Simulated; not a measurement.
**La³⁺ in [Kr] 4d9.5 5s2 5p6 5d0.5: an all-electron calculation**

What are the levels of the lanthanum ion La3+, how large are its shells, and how does its energy divide?

The numbers are computed with a radial shooting solver on a logarithmic mesh, Libxc functionals (non-relativistic Kohn-Sham, OLYP, spin-polarised, spherical densities, point nucleus; open shells are filled with parallel spins first), except any that are marked as measured or tabulated.

### Step 1. The system

```
element       : lanthanum (Z = 57)
charge        : +3
electrons     : 54
configuration : [Kr] 4d9.5 5s2 5p6 5d0.5
```

In the logs a row gives level, spin channel, occupation and eigenvalue; Etot, Ekin, Encl (electron-nucleus), Eh (Hartree) and Exc are energies, all in hartree; err is the last residual, it the number of iterations.

### Step 2. The run

Input:

```text
Z 57
configuration [Kr] 4d9.5 5s2 5p6 5d0.5
relativity non-relativistic
functional optx,lyp
spin polarised
nucleus point
```

Output:

```text
1s      1   1.0000       -1358.02462823
2s      1   1.0000        -211.30929968
2p      1   3.0000        -199.71991969
3s      1   1.0000         -46.09758113
3p      1   3.0000         -41.11638552
3d      1   5.0000         -31.85462592
4s      1   1.0000         -10.12795257
4p      1   3.0000          -8.27836631
4d      1   5.0000          -5.04205623
5s      1   1.0000          -2.23204477
5p      1   3.0000          -1.70736509
5d      1   0.5000          -0.92746880
1s      2   1.0000       -1358.02443634
2s      2   1.0000        -211.29888078
2p      2   3.0000        -199.71205750
3s      2   1.0000         -46.09195457
3p      2   3.0000         -41.11028468
3d      2   5.0000         -31.84579883
4s      2   1.0000         -10.10278485
4p      2   3.0000          -8.25348709
4d      2   4.5000          -5.01797491
5s      2   1.0000          -2.21771203
5p      2   3.0000          -1.69227678
5d      2   0.0000          -0.91486213
Etot -8223.258075177897
Ekin 8220.87343276284
Encl -19404.703578537225
Eh 3159.477480404638
Exc -198.90540980815132
err 1.9922632532803408e-09
it 14
```

### Step 3. Radial structure

Sizes of the orbitals, from the radial functions (bohr):

```tsv
level	occupation	energy (eV)	<r>	outermost maximum (interpolated)	90 % within	nodes
1s up	1	-36954	0.02665	0.0177	0.0474	0
1s down	1	-36954	0.02665	0.0177	0.0474	0
2s up	1	-5750.0	0.1142	0.0972	0.175	1
2s down	1	-5749.7	0.1142	0.0972	0.175	1
2p up	3	-5434.7	0.09711	0.0759	0.157	0
2p down	3	-5434.4	0.09710	0.0759	0.157	0
3s up	1	-1254.4	0.2996	0.274	0.438	2
3s down	1	-1254.2	0.2996	0.274	0.438	2
3p up	3	-1118.8	0.2895	0.261	0.433	1
3p down	3	-1118.7	0.2895	0.261	0.433	1
3d up	5	-866.81	0.2602	0.211	0.406	0
3d down	5	-866.57	0.2602	0.211	0.406	0
4s up	1	-275.60	0.6812	0.635	0.976	3
4s down	1	-274.91	0.6814	0.635	0.976	3
4p up	3	-225.27	0.7019	0.646	1.02	2
4p down	3	-224.59	0.7022	0.646	1.02	2
4d up	5	-137.20	0.7556	0.667	1.13	1
4d down	4.5	-136.55	0.7561	0.667	1.13	1
5s up	1	-60.737	1.580	1.45	2.25	4
5s down	1	-60.347	1.579	1.45	2.25	4
5p up	3	-46.460	1.740	1.57	2.50	3
5p down	3	-46.049	1.740	1.57	2.50	3
5d up	0.5	-25.238	2.283	1.95	3.40	2
5d down	0	-24.895	2.308	1.95	3.45	2
```

Radial density 4πr²ρ:

```tsv
r (bohr)	4πr²ρ (e/bohr)
0.000880	1.153
0.00135	2.592
0.00209	5.657
0.00321	11.80
0.00495	22.99
0.00763	40.29
0.0117	60.23
0.0181	71.89
0.0279	67.43
0.0429	66.67
0.0661	89.73
0.101	89.87
0.156	72.26
0.240	81.58
0.369	38.29
0.569	33.54
0.876	20.12
1.35	8.312
2.08	4.184
3.20	0.4104
```

Slater integrals of the outer shells (eV):

```tsv
integral	shells	value
F0	5d, 5d	10.747
F2	5d, 5d	5.709
F4	5d, 5d	3.830
F0	5d, 5p	12.029
F2	5d, 5p	6.102
G1	5d, 5p	7.326
G3	5d, 5p	4.583
F0	5d, 5s	12.388
G2	5d, 5s	5.125
F0	5d, 4d	13.853
```

X-ray form factor f at sin θ/λ (1/Å): 0.05: 53.25, 0.15: 48.29, 0.25: 41.82, 0.4: 34.07, 0.6: 27.02, 1: 18.30, 1.5: 13.19.

### Step 4. What came out

| quantity | value |
| --- | --- |
| total energy | -8223.2581 hartree |
| exchange-correlation share of it | 2.42 % |
| −T/E | 0.9997 |
| highest occupied level | 5d up, -25.238 eV |
| most extended occupied level | 5d up, <r> = 2.28 bohr |
| radius at density 0.001 e/bohr³ | 3.61 bohr |
| maxima of the radial density | 4 |

**Reading.** The radial density shows 4 maxima for 5 occupied principal shells; where shells overlap, one shows as a shoulder or not at all. The ratio −T/E is 0.9997; for a non-relativistic Coulomb system it is 1 up to the kinetic part of correlation. This is not the tabulated ground configuration, so its levels and sizes aren't those of the ground state, and no measured value stands beside it.

The run behind this took 0.14 s of wall time on one thread (processor not recorded).
